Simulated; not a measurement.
# HfTiB4: from a guess to a relaxed structure, part 2 of 3

The task: take a trial cell of HfTiB4 to zero force and stress.

DFT PBE, scalar-relativistic, plane waves, PAW. The steps go on from the part before.

## Step 3: A loose first relaxation

input.yaml

```yaml
crystal:
  lattice:
    - [4.71103482, 0.0, 0.0]
    - [-2.35551741, 4.07987583, 0.0]
    - [0.0, 0.0, 4.13417127]
  atoms:
    - { symbol: Hf, position: [0.66666667, 0.33333333, 0.5] }
    - { symbol: Ti, position: [0.33333333, 0.66666667, 0.0] }
    - { symbol: B, position: [0.21420974, 0.78579026, 0.5] }
    - { symbol: B, position: [0.21420974, 0.42841948, 0.5] }
    - { symbol: B, position: [0.57158052, 0.78579026, 0.5] }
    - { symbol: B, position: [0.0, 0.0, 0.0] }
basis:
  ecutwfc: 420
kpoints:
  mp_grid: { grid: [6, 6, 4] }
hamiltonian:
  xc: pbe
scf:
  occupations: { method: gaussian, width: 0.1 }
  lower_state_search: "off"
output:
  forces: true
  stress: true
  eigenvalues: true
relax:
  adjacent_minimum: "off"
  f_tol: 0.04
  max_steps: 70
  cell: { stress_tol: 0.4 }
```

Command:

```console
dft run input.yaml --threads 1 --pin off --max-ram 2560MiB --backend cpu --events-out ev --progress --plain --runs-dir out
```

The log of the run:

```text
Warning: RAYON_NUM_THREADS=1 ignored (pool sized by the plan → 1); use --threads N
Engine: dft, x86_64-unknown-linux-gnu
Pseudopotentials: kind: paw
Pseudopotential: Hf, paw, valence charge 26, recommended cutoff 420 eV (normal), Hf.paw
Pseudopotential: Ti, paw, valence charge 12, recommended cutoff 420 eV (normal), Ti.paw
Pseudopotential: B, paw, valence charge 3, recommended cutoff 420 eV (normal), B.paw
Functional definition: PBE
  parameter kappa = 0.804
  parameter beta = 0.06672455060314922
  exchange = pbe_x(kappa = kappa, mu = beta*pi^2/3)
  correlation = pbe_c(beta = beta)
Crystal: 6 atoms, lattice volume = 79.461 Å³
Basis set: ecut = 420 eV, 1531 PW (Γ), exchange–correlation on 64×64×60 points (8 copies of the dense FFT grid, shifted against one another)
Bands: 31, of which v1, the nominal top of the filled ones, is band 25 counted from 1 (24 counted from 0)
Symmetry: 12 space group operations
Space group: P-6m2 (ITA 187), of the structure as read, at distance tolerance 4.3e-5 Å
k-points: 21 of 144 (time reversal used)
Non-local potential: Hf, projectors of the file, l = 0: 3, l = 1: 2, l = 2: 2, l = 3: 3
Non-local potential: Ti, projectors of the file, l = 0: 3, l = 1: 2, l = 2: 3, l = 3: 1
Non-local potential: B, projectors of the file, l = 0: 2, l = 1: 2, l = 2: 1
PAW form: soft (Blöchl's): semilocal exchange-correlation on the pseudo side does not see the compensation charge
PAW one-centre angular grid: Hf, 590 points (default); XC on 64 Gauss nodes
PAW one-centre angular grid: Ti, 590 points (default); XC on 64 Gauss nodes
PAW one-centre angular grid: B, 110 points (default); XC on 64 Gauss nodes
Initial density: superposition of atomic densities (neutral atoms: chi_scale 0, normalization atom), corrected by the library's trained network
Initial wavefunctions: pseudopotential atomic-orbital guess
Functional: x = pbe(κ = 0.804, μ = 0.2195149727645171), c = pbe(β = 0.06672455060314922)
SCF iter   1: F=—  HF=-18841.571411 eV  |F-HF|=—  |Δ(HF+E_count)|=         —  Δρ=1.33e-2  dr2=3.24e-1  ethr=1.77e-3  ⟨swp⟩=4.9  Hψ=2370  notcnv=0
preconditioner: auto → Resta (q_TF=auto, 2.526 Å⁻¹)  ε∞=7.9  [insulator: Δε(μ)=0.202 eV  Ē_g=9.222 eV  σ=0.100 eV  W_gap=0.51  n_scr=20 (ndim 8)  ℏωp=24.3 eV  f_vac=0.000  D(μ)=2.50/eV (n_scr^D=20)  ε∞_Penn≈7.9]
SCF iter   2: F=—  HF=-18841.529980 eV  |F-HF|=—  |Δ(HF+E_count)|=   4.14e-2  Δρ=5.79e-3  dr2=5.77e-2  ethr=6.47e-4  ⟨swp⟩=1.1  Hψ=822  notcnv=0  defer=2
preconditioner: auto → Kerker (q_TF=auto, 2.526 Å⁻¹)  [metal: Δε(μ)=0.062 eV  Ē_g=9.157 eV  σ=0.100 eV  W_gap=0.34  n_scr=20 (ndim 8)  ℏωp=24.3 eV  f_vac=0.000  D(μ)=1.93/eV (n_scr^D=8)]
SCF iter   3: F=—  HF=-18841.522234 eV  |F-HF|=—  |Δ(HF+E_count)|=   7.75e-3  Δρ=1.05e-3  dr2=1.01e-3  ethr=1.15e-4  ⟨swp⟩=2.0  Hψ=721  notcnv=0  defer=2
SCF iter   4: F=—  HF=-18841.522001 eV  |F-HF|=—  |Δ(HF+E_count)|=   2.32e-4  Δρ=6.70e-4  dr2=3.53e-4  ethr=2.01e-6  ⟨swp⟩=2.0  Hψ=1150  notcnv=0  defer=2
SCF iter   5: F=—  HF=-18841.521884 eV  |F-HF|=—  |Δ(HF+E_count)|=   1.17e-4  Δρ=3.18e-4  dr2=9.81e-5  ethr=7.06e-7  ⟨swp⟩=2.0  Hψ=778  notcnv=0  defer=2
SCF iter   6: F=—  HF=-18841.521878 eV  |F-HF|=—  |Δ(HF+E_count)|=   6.08e-6  Δρ=7.36e-5  dr2=6.53e-6  ethr=1.96e-7  ⟨swp⟩=2.0  Hψ=984  notcnv=0  defer=14
SCF iter   7: F=—  HF=-18841.521876 eV  |F-HF|=—  |Δ(HF+E_count)|=   1.90e-6  Δρ=1.50e-5  dr2=2.72e-7  ethr=1.31e-8  ⟨swp⟩=2.0  Hψ=1154  notcnv=0  defer=15
SCF iter   8: F=-18841.521876 eV  HF=-18841.521876 eV  |F-HF|=2.72e-9  |Δ(HF+E_count)|=   8.38e-8  Δρ=4.92e-6  dr2=1.75e-8  ethr=2.00e-10  ⟨swp⟩=8.6  Hψ=2493  notcnv=0
SCF 1 converged in 8 iterations: F = -18841.521876 eV  dr2 = 1.75e-8
relax step   1: F+E_penalty+E_count = -18841.52187562 eV  Δ(F+E_penalty+E_count) = +0.000e0 eV  max|allowed force component| = 3.144e-1 eV/Å  Δτ_max = 0.0000 Å  P = -10.547 GPa  Ω = 79.461 Å³  (8 SCF iters, dr2 threshold 1.00e-7 eV, accepted)
Crystal: 6 atoms, lattice volume = 69.626 Å³
Basis set: ecut = 420 eV, 1351 PW (Γ), exchange–correlation on 64×64×60 points (8 copies of the dense FFT grid, shifted against one another)
Initial density: handed on by an earlier stage of this run
Initial wavefunctions: those handed on with the density
iter 1 solved again at ethr=8.65e-4 eV; its pass at ethr=3.10e-3 eV (dr2=4.32e-1 eV) is discarded
SCF iter   1: F=—  HF=-18841.879531 eV  |F-HF|=—  |Δ(HF+E_count)|=         —  Δρ=1.64e-2  dr2=4.41e-1  ethr=8.65e-4  ⟨swp⟩=1.0  Hψ=3277  notcnv=0
preconditioner: auto → Kerker (q_TF=auto, 2.582 Å⁻¹)  [metal: Δε(μ)=0.064 eV  Ē_g=9.422 eV  σ=0.100 eV  W_gap=0.32  n_scr=20 (ndim 8)  ℏωp=25.9 eV  f_vac=0.000  D(μ)=2.11/eV (n_scr^D=20)]
SCF iter   2: F=—  HF=-18841.823146 eV  |F-HF|=—  |Δ(HF+E_count)|=   5.64e-2  Δρ=9.10e-3  dr2=1.39e-1  ethr=8.65e-4  ⟨swp⟩=1.7  Hψ=666  notcnv=0
SCF iter   3: F=—  HF=-18841.795029 eV  |F-HF|=—  |Δ(HF+E_count)|=   2.81e-2  Δρ=1.66e-3  dr2=2.97e-3  ethr=2.77e-4  ⟨swp⟩=2.0  Hψ=899  notcnv=0
SCF iter   4: F=—  HF=-18841.794112 eV  |F-HF|=—  |Δ(HF+E_count)|=   9.16e-4  Δρ=1.03e-3  dr2=1.01e-3  ethr=5.93e-6  ⟨swp⟩=2.0  Hψ=1259  notcnv=0
SCF iter   5: F=—  HF=-18841.793237 eV  |F-HF|=—  |Δ(HF+E_count)|=   8.75e-4  Δρ=3.23e-4  dr2=8.21e-5  ethr=2.02e-6  ⟨swp⟩=2.0  Hψ=1159  notcnv=0
SCF iter   6: F=—  HF=-18841.793232 eV  |F-HF|=—  |Δ(HF+E_count)|=   5.67e-6  Δρ=9.04e-5  dr2=8.37e-6  ethr=1.64e-7  ⟨swp⟩=2.0  Hψ=1133  notcnv=0
SCF iter   7: F=—  HF=-18841.793231 eV  |F-HF|=—  |Δ(HF+E_count)|=   8.84e-7  Δρ=2.19e-5  dr2=3.75e-7  ethr=1.20e-9  ⟨swp⟩=5.8  Hψ=3070  notcnv=0
SCF iter   8: F=-18841.793231 eV  HF=-18841.793231 eV  |F-HF|=1.58e-8  |Δ(HF+E_count)|=   3.93e-8  Δρ=7.00e-6  dr2=4.93e-8  ethr=7.51e-10  ⟨swp⟩=4.1  Hψ=2044  notcnv=0
SCF 2 converged in 8 iterations: F = -18841.793231 eV  dr2 = 4.93e-8
relax step   2: F+E_penalty+E_count = -18841.79323064 eV  Δ(F+E_penalty+E_count) = -2.714e-1 eV  max|allowed force component| = 5.349e-1 eV/Å  Δτ_max = 0.0505 Å  P = +4.841 GPa  Ω = 69.626 Å³  energy of the carried Pulay correction = +8.297e-3 eV  (8 SCF iters, dr2 threshold 6.00e-7 eV, accepted)
Crystal: 6 atoms, lattice volume = 71.499 Å³
Basis set: ecut = 420 eV, 1387 PW (Γ), exchange–correlation on 64×64×60 points (8 copies of the dense FFT grid, shifted against one another)
iter 1 solved again at ethr=5.50e-5 eV; its pass at ethr=3.10e-3 eV (dr2=2.75e-2 eV) is discarded
SCF iter   1: F=—  HF=-18841.853313 eV  |F-HF|=—  |Δ(HF+E_count)|=         —  Δρ=4.95e-3  dr2=2.77e-2  ethr=5.50e-5  ⟨swp⟩=1.0  Hψ=3538  notcnv=0
preconditioner: auto → Kerker (q_TF=auto, 2.570 Å⁻¹)  [metal: Δε(μ)=0.059 eV  Ē_g=9.318 eV  σ=0.100 eV  W_gap=0.33  n_scr=20 (ndim 8)  ℏωp=25.6 eV  f_vac=0.000  D(μ)=1.90/eV (n_scr^D=8)]
SCF iter   2: F=—  HF=-18841.849627 eV  |F-HF|=—  |Δ(HF+E_count)|=   3.69e-3  Δρ=2.74e-3  dr2=8.50e-3  ethr=5.50e-5  ⟨swp⟩=1.0  Hψ=651  notcnv=0
SCF iter   3: F=—  HF=-18841.847879 eV  |F-HF|=—  |Δ(HF+E_count)|=   1.75e-3  Δρ=4.06e-4  dr2=1.50e-4  ethr=1.70e-5  ⟨swp⟩=2.2  Hψ=917  notcnv=0
SCF iter   4: F=—  HF=-18841.847770 eV  |F-HF|=—  |Δ(HF+E_count)|=   1.08e-4  Δρ=2.61e-4  dr2=6.42e-5  ethr=2.99e-7  ⟨swp⟩=2.0  Hψ=1172  notcnv=0
SCF iter   5: F=—  HF=-18841.847742 eV  |F-HF|=—  |Δ(HF+E_count)|=   2.85e-5  Δρ=9.87e-5  dr2=1.14e-5  ethr=1.28e-7  ⟨swp⟩=2.0  Hψ=1157  notcnv=0
SCF iter   6: F=—  HF=-18841.847740 eV  |F-HF|=—  |Δ(HF+E_count)|=   2.06e-6  Δρ=2.44e-5  dr2=6.21e-7  ethr=2.27e-8  ⟨swp⟩=2.0  Hψ=1174  notcnv=0
SCF iter   7: F=-18841.847740 eV  HF=-18841.847740 eV  |F-HF|=1.92e-8  |Δ(HF+E_count)|=   1.52e-7  Δρ=5.64e-6  dr2=2.66e-8  ethr=1.20e-9  ⟨swp⟩=5.1  Hψ=2646  notcnv=0
SCF 3 converged in 7 iterations: F = -18841.847740 eV  dr2 = 2.66e-8
relax step   3: F+E_penalty+E_count = -18841.84773969 eV  Δ(F+E_penalty+E_count) = -5.451e-2 eV  max|allowed force component| = 3.056e-1 eV/Å  Δτ_max = 0.0092 Å  P = +0.201 GPa  Ω = 71.499 Å³  energy of the carried Pulay correction = +6.633e-3 eV  (7 SCF iters, dr2 threshold 6.00e-7 eV, accepted)
Crystal: 6 atoms, lattice volume = 71.242 Å³
iter 1 solved again at ethr=4.95e-6 eV; its pass at ethr=3.10e-3 eV (dr2=2.48e-3 eV) is discarded
SCF iter   1: F=—  HF=-18841.853430 eV  |F-HF|=—  |Δ(HF+E_count)|=         —  Δρ=1.42e-3  dr2=2.61e-3  ethr=4.95e-6  ⟨swp⟩=1.2  Hψ=2544  notcnv=0
preconditioner: auto → Kerker (q_TF=auto, 2.572 Å⁻¹)  [metal: Δε(μ)=0.020 eV  Ē_g=9.329 eV  σ=0.100 eV  W_gap=0.11  n_scr=20 (ndim 8)  ℏωp=25.7 eV  f_vac=0.000  D(μ)=1.85/eV (n_scr^D=8)]
SCF iter   2: F=—  HF=-18841.852930 eV  |F-HF|=—  |Δ(HF+E_count)|=   4.99e-4  Δρ=8.08e-4  dr2=8.25e-4  ethr=4.95e-6  ⟨swp⟩=1.2  Hψ=659  notcnv=0
SCF iter   3: F=—  HF=-18841.852692 eV  |F-HF|=—  |Δ(HF+E_count)|=   2.38e-4  Δρ=8.87e-5  dr2=5.23e-6  ethr=1.65e-6  ⟨swp⟩=2.0  Hψ=959  notcnv=0
SCF iter   4: F=—  HF=-18841.852684 eV  |F-HF|=—  |Δ(HF+E_count)|=   8.56e-6  Δρ=4.71e-5  dr2=1.33e-6  ethr=1.05e-8  ⟨swp⟩=2.0  Hψ=1179  notcnv=0
iter 5 did not close the SCF: its close was put off for the readings that it lacked (scf_convergence_deferred on its scf_iter line)
SCF iter   5: F=-18841.852683 eV  HF=-18841.852684 eV  |F-HF|=6.71e-8  |Δ(HF+E_count)|=   1.06e-7  Δρ=1.63e-5  dr2=1.90e-7  ethr=2.66e-9  ⟨swp⟩=2.0  Hψ=1100  notcnv=0
SCF iter   6: F=-18841.852683 eV  HF=-18841.852683 eV  |F-HF|=2.41e-9  |Δ(HF+E_count)|=   2.46e-8  Δρ=3.25e-6  dr2=8.65e-9  ethr=3.79e-10  ⟨swp⟩=3.0  Hψ=2232  notcnv=0
SCF 4 converged in 6 iterations: F = -18841.852683 eV  dr2 = 8.65e-9
relax step   4: F+E_penalty+E_count = -18841.85268348 eV  Δ(F+E_penalty+E_count) = -4.944e-3 eV  max|allowed force component| = 2.082e-1 eV/Å  Δτ_max = 0.0070 Å  P = +0.364 GPa  Ω = 71.242 Å³  energy of the carried Pulay correction = +6.859e-3 eV  (6 SCF iters, dr2 threshold 6.00e-7 eV, accepted)
Crystal: 6 atoms, lattice volume = 71.093 Å³
iter 1 solved again at ethr=2.70e-5 eV; its pass at ethr=3.10e-3 eV (dr2=1.35e-2 eV) is discarded
SCF iter   1: F=—  HF=-18841.860547 eV  |F-HF|=—  |Δ(HF+E_count)|=         —  Δρ=3.13e-3  dr2=1.40e-2  ethr=2.70e-5  ⟨swp⟩=1.2  Hψ=2501  notcnv=0
preconditioner: auto → Kerker (q_TF=auto, 2.573 Å⁻¹)  [metal: Δε(μ)=0.073 eV  Ē_g=9.320 eV  σ=0.100 eV  W_gap=0.38  n_scr=20 (ndim 8)  ℏωp=25.7 eV  f_vac=0.000  D(μ)=1.79/eV (n_scr^D=8)]
SCF iter   2: F=—  HF=-18841.857915 eV  |F-HF|=—  |Δ(HF+E_count)|=   2.63e-3  Δρ=1.77e-3  dr2=4.44e-3  ethr=2.70e-5  ⟨swp⟩=1.1  Hψ=653  notcnv=0
SCF iter   3: F=—  HF=-18841.856660 eV  |F-HF|=—  |Δ(HF+E_count)|=   1.25e-3  Δρ=1.78e-4  dr2=2.40e-5  ethr=8.88e-6  ⟨swp⟩=2.0  Hψ=946  notcnv=0
SCF iter   4: F=—  HF=-18841.856629 eV  |F-HF|=—  |Δ(HF+E_count)|=   3.14e-5  Δρ=1.17e-4  dr2=1.03e-5  ethr=4.81e-8  ⟨swp⟩=2.0  Hψ=1179  notcnv=0
SCF iter   5: F=—  HF=-18841.856625 eV  |F-HF|=—  |Δ(HF+E_count)|=   4.03e-6  Δρ=4.54e-5  dr2=1.82e-6  ethr=2.05e-8  ⟨swp⟩=2.0  Hψ=1005  notcnv=0
SCF iter   6: F=-18841.856624 eV  HF=-18841.856624 eV  |F-HF|=5.69e-8  |Δ(HF+E_count)|=   4.78e-7  Δρ=8.20e-6  dr2=6.60e-8  ethr=1.20e-9  ⟨swp⟩=5.0  Hψ=2754  notcnv=0
SCF 5 converged in 6 iterations: F = -18841.856624 eV  dr2 = 6.60e-8
relax step   5: F+E_penalty+E_count = -18841.85662413 eV  Δ(F+E_penalty+E_count) = -3.941e-3 eV  max|allowed force component| = 1.611e-2 eV/Å  Δτ_max = 0.0127 Å  P = -0.029 GPa  Ω = 71.093 Å³  energy of the carried Pulay correction = +6.990e-3 eV  (6 SCF iters, dr2 threshold 6.00e-7 eV, accepted)
Basis set: ecut = 420 eV, 1387 PW (Γ), exchange–correlation on 64×64×54 points (8 copies of the dense FFT grid, shifted against one another)
Initial wavefunctions: pseudopotential atomic-orbital guess (no wavefunctions were taken with the density)
iter 1 solved again at ethr=8.11e-8 eV; its pass at ethr=3.10e-3 eV (dr2=4.05e-5 eV) is discarded
SCF iter   1: F=—  HF=-18841.851673 eV  |F-HF|=—  |Δ(HF+E_count)|=         —  Δρ=1.87e-4  dr2=3.17e-6  ethr=8.11e-8  ⟨swp⟩=3.1  Hψ=3873  notcnv=0
preconditioner: auto → Kerker (q_TF=auto, 2.573 Å⁻¹)  [metal: Δε(μ)=0.072 eV  Ē_g=9.321 eV  σ=0.100 eV  W_gap=0.38  n_scr=20 (ndim 8)  ℏωp=25.7 eV  f_vac=0.000  D(μ)=1.81/eV (n_scr^D=8)]
SCF iter   2: F=—  HF=-18841.851689 eV  |F-HF|=—  |Δ(HF+E_count)|=   1.66e-5  Δρ=1.08e-4  dr2=1.90e-6  ethr=6.33e-9  ⟨swp⟩=2.0  Hψ=1177  notcnv=0
SCF iter   3: F=—  HF=-18841.851691 eV  |F-HF|=—  |Δ(HF+E_count)|=   2.32e-6  Δρ=5.99e-5  dr2=4.49e-7  ethr=3.79e-9  ⟨swp⟩=2.0  Hψ=1009  notcnv=0
SCF iter   4: F=—  HF=-18841.851692 eV  |F-HF|=—  |Δ(HF+E_count)|=   1.03e-6  Δρ=2.57e-5  dr2=8.47e-8  ethr=8.99e-10  ⟨swp⟩=3.0  Hψ=1084  notcnv=0
SCF iter   5: F=—  HF=-18841.851693 eV  |F-HF|=—  |Δ(HF+E_count)|=   2.16e-7  Δρ=6.13e-6  dr2=5.38e-9  ethr=1.69e-10  ⟨swp⟩=2.7  Hψ=1150  notcnv=0
SCF iter   6: F=-18841.851693 eV  HF=-18841.851693 eV  |F-HF|=2.40e-10  |Δ(HF+E_count)|=   1.26e-8  Δρ=9.18e-7  dr2=1.48e-10  ethr=7.68e-12  ⟨swp⟩=5.0  Hψ=2533  notcnv=0
SCF 6 converged in 6 iterations: F = -18841.851693 eV  dr2 = 1.48e-10
relax step   6: F+E_penalty+E_count = -18841.85169269 eV  Δ(F+E_penalty+E_count) = +4.931e-3 eV  max|allowed force component| = 1.833e-2 eV/Å  Δτ_max = 0.0000 Å  P = -0.092 GPa  Ω = 71.093 Å³  stress off target by 2.08e-1 GPa  SCF on the basis re-selected at this cell (its energy is not comparable with the rows above)  (6 SCF iters)
basis re-selected at this cell: Δ(F+E_penalty+E_count) = +4.931e-3 eV, ΔP = -0.063 GPa vs the last step (what re-selecting the basis moved, of the pressure what is left beyond the Pulay correction that the steps carried, after the strain that the cell walked since its last selection, with what the two solves' SCF thresholds leave and, on support functions, any second-order correction that the steps lacked; it is no measure of the basis error at this ecutwfc). The dense FFT grid was sized anew with the basis: this SCF ran on 32×32×27 points, the steps before it on 32×32×30, so part of this shift can come from that change (see relax.cell in the input reference). This SCF's stress stands 2.08e-1 GPa from its target on what of the cell is left free (relax.cell.stress_tol is 4.00e-1 GPa) and its largest allowed force component is 1.83e-2 eV/Å (relax.f_tol is 4.00e-2 eV/Å): within both
SCF converged after 6 iterations
Free energy (F): -18841.851693 eV
Harris-Foulkes:  -18841.851693 eV  (|F-HF|=2.40e-10)
Internal energy: -18841.842646 eV  (E = F + TS)
E sigma→0 (E₀):  -18841.847169 eV
Entropy (-TS):   -0.009046 eV (-1.508 meV/atom)
Fermi energy:    13.099733 eV
--- Per-component energies (eV) ---
  E_band       = -210.651084
  E_kinetic    = 883.168650
  E_local      = -7471.429740  (includes V_loc(G=0)·N_el)
  E_nonlocal   = -1188.070499
  E_hartree    = 3431.827800
  E_xc         = -523.973392
  E_vxc        = -538.202083  (∫ρ·V_xc dr)
  E_paw        = -8289.921431  (= ΣΔE_a)
  E_vpaw       = 1240.226391  (= ΣTr[D̂ρ^β])
  E_aug_tail   = 0.000110  (compensation charges beyond the density's cutoff)
  E_ewald      = -5683.444144
  E_smearing   = -0.009046  (= −TS)
  E_closure    = -0.000000  (closes the sum)
  Σ components = -18841.851693   (vs F -18841.851693, Δ=0.00e0)
--- Forces (eV/Å), atoms counted from 1 ---
  atom   1  Hf    -0.00000000    -0.00000000    -0.00000000
  atom   2  Ti    -0.00000000     0.00000000     0.00000000
  atom   3  B     -0.01587657     0.00916634     0.00000000
  atom   4  B     -0.00000000    -0.01833269     0.00000000
  atom   5  B      0.01587657     0.00916634     0.00000000
  atom   6  B      0.00000000    -0.00000000    -0.00000000
  max |Σ_I F_I| component: 1.56e-16 eV/Å
--- Stress (GPa, compression-positive) ---
       -0.034442      -0.000000       0.000000
       -0.000000      -0.034442      -0.000000
        0.000000      -0.000000      -0.207550
  P = ⅓ Tr σ = -0.0921 GPa (-0.921 kbar)
--- Band table (eV; the first three rows and the last of 21) ---
  k-point 0: bands = ["-48.4465", "-43.5662", "-19.9145", "-19.9145", "-19.8436", "-17.2498", "-17.2162", "-17.2162", "0.4912", "1.5419", "1.5419", "1.5441", "1.5796", "1.5796", "1.6305", "1.6810", "5.5295", "7.8754", "7.8754", "9.9045", "10.4110", "10.4110", "11.2863", "11.7984", "11.7984", "13.7984", "14.9533", "14.9533", "15.5296", "15.5296", "16.4172"]
  k-point 1: bands = ["-48.4461", "-43.5658", "-19.9130", "-19.9130", "-19.8614", "-17.2719", "-17.2158", "-17.2158", "0.9375", "1.5406", "1.5438", "1.5438", "1.5792", "1.5792", "1.6306", "1.7136", "5.7751", "7.7082", "7.7082", "8.2065", "10.4591", "10.4591", "11.8841", "12.6295", "12.6295", "13.4238", "13.4238", "14.1294", "15.6567", "16.1665", "16.1665"]
  k-point 2: bands = ["-48.4457", "-43.5653", "-19.9115", "-19.9115", "-19.8791", "-17.2940", "-17.2154", "-17.2154", "1.4038", "1.5359", "1.5456", "1.5456", "1.5788", "1.5788", "1.6307", "1.8831", "5.5041", "7.5445", "7.5445", "7.9500", "10.5914", "10.8231", "10.8231", "12.3545", "12.3545", "13.4666", "13.4666", "15.7865", "15.8114", "15.8114", "16.2009"]
  k-point 20: bands = ["-48.4457", "-43.5651", "-19.9177", "-19.9150", "-19.8852", "-17.2861", "-17.2229", "-17.2104", "1.5158", "1.5426", "1.5432", "1.5792", "1.5801", "1.6242", "1.6383", "2.5341", "6.1853", "6.4227", "6.5442", "7.6936", "9.2246", "10.6932", "12.1959", "13.0807", "13.3702", "13.5570", "14.0811", "14.0857", "15.5477", "15.7671", "15.9417"]
--- Relaxed structure (5 steps of the walk, 5 accepted, 1 SCFs on fresh bases) ---
  F+E_penalty+E_count = -18841.85169269 eV   max|allowed force component| = 1.833e-2 eV/Å   (the final SCF, on the basis selected at the relaxed cell)
  cell:  # Å, volume = 71.0929 Å³
    - [4.550922789487036, -5.627838470041843e-34, 0.0]
    - [-2.275461394743518, 3.941214746357314, 0.0]
    - [0.0, 0.0, 3.9636631259898665]
  atoms:
    - { symbol: Hf, position: [0.6666666666666665, 0.33333333333333326, 0.49999999999999994] }
    - { symbol: Ti, position: [0.3333333333333333, 0.6666666666666665, 0.0] }
    - { symbol: B, position: [0.2067265480836371, 0.7932734519163624, 0.49999999999999994] }
    - { symbol: B, position: [0.2067265480836372, 0.4134530961672744, 0.49999999999999994] }
    - { symbol: B, position: [0.5865469038327253, 0.7932734519163624, 0.49999999999999994] }
    - { symbol: B, position: [4.776573985832016e-20, -8.858130470675547e-20, 0.0] }
```

Run time: 17 s. Hardware: 1 thread of Intel Xeon 6975P-C (Granite Rapids), shared host; peak memory 0.43 GiB.

Relaxation path:

```csv
step,energy from step 1 (eV/cell),largest force component (eV/Å),pressure (GPa),volume (Å³)
1,0.0000,0.3144,-10.55,79.46
2,-0.2714,0.5349,4.84,69.63
3,-0.3259,0.3056,0.20,71.50
4,-0.3308,0.2082,0.36,71.24
5,-0.3347,0.0161,-0.03,71.09
6,-0.3298,0.0183,-0.09,71.09
```

Step 1 is the start. Step 6 repeats the geometry before it on a plane-wave basis chosen anew for that cell, so its energy need not be comparable with the rows above.

|  | before | after | change |
| --- | --- | --- | --- |
| a (Å) | 4.711 | 4.551 | -3.4 % |
| b (Å) | 4.711 | 4.551 | -3.4 % |
| c (Å) | 4.134 | 3.964 | -4.1 % |
| volume (Å³/atom) | 13.24 | 11.85 | -10.5 % |
| shortest distance (Å) | 1.684 | 1.729 | +2.7 % |
| space group (0.01 Å) | P-6m2 | P-6m2 | same |

Forces and stress were held to the start's 12 operations: a distortion of lower symmetry was not tested.

## Step 4: Spin check on a coarse mesh

input.yaml

```yaml
crystal:
  lattice:
    - [4.5509227895, 0.0, 0.0]
    - [-2.2754613947, 3.9412147464, 0.0]
    - [0.0, 0.0, 3.963663126]
  atoms:
    - { symbol: Hf, position: [0.6666666667, 0.3333333333, 0.5] }
    - { symbol: Ti, position: [0.3333333333, 0.6666666667, 0.0], spin: 1.0 }
    - { symbol: B, position: [0.2067265481, 0.7932734519, 0.5] }
    - { symbol: B, position: [0.2067265481, 0.4134530962, 0.5] }
    - { symbol: B, position: [0.5865469038, 0.7932734519, 0.5] }
    - { symbol: B, position: [0.0, 0.0, 0.0] }
basis:
  ecutwfc: 420
kpoints:
  mp_grid: { grid: [6, 6, 4] }
hamiltonian:
  xc: pbe
scf:
  occupations: { method: gaussian, width: 0.1 }
  lower_state_search: "off"
output:
  forces: true
  stress: true
  eigenvalues: true
  populations: true
magnetization:
  spin_polarized: true
```

Command:

```console
dft run input.yaml --threads 1 --pin off --max-ram 2560MiB --backend cpu --events-out ev --progress --plain --runs-dir out
```

The log of the run, shortened:

```text
[...]
SCF converged after 19 iterations
Magnetization: -0.0000 μB (25.0000 up, 25.0000 down)
Absolute magnetization: 0.0000 μB (∫|ρ↑−ρ↓|, with the PAW one-centre terms)
Spin contamination: 0.0000 ħ² per cell (⟨S²⟩ above its minimum at these occupations)
[...]
        0.000000       0.000000      -0.207570
  P = ⅓ Tr σ = -0.0922 GPa (-0.922 kbar)
--- Band table (eV; the first three rows and the last of 42) ---
[...]
--- Löwdin populations: 6 sites ---
  site symbol       q [e]    m [muB]
     0     Hf     25.3449    -0.0000
     1     Ti     11.2048     0.0000
     2      B      3.3499    -0.0000
     3      B      3.3499    -0.0000
     4      B      3.3499    -0.0000
     5      B      3.2630     0.0000
  spilling = 0.002755 (of n_electrons = 50.000000)
```

Run time: 11 s. Hardware: 1 thread of Intel Xeon 6975P-C (Granite Rapids), shared host; peak memory 0.42 GiB.

Site by site:

| atom | Löwdin electrons |
| --- | --- |
| Hf1 | 25.34 |
| Ti2 | 11.20 |
| B3 | 3.35 |
| B4 | 3.35 |
| B5 | 3.35 |
| B6 | 3.26 |

The same cell is solved with trial moments on Ti. The largest site moment that stays is 0.00 μB and the cell's total 0.00 μB. The workflow keeps spin only above 0.25 μB on a site, so the next run goes without spin.

(Part 2 of 3 ends here.)
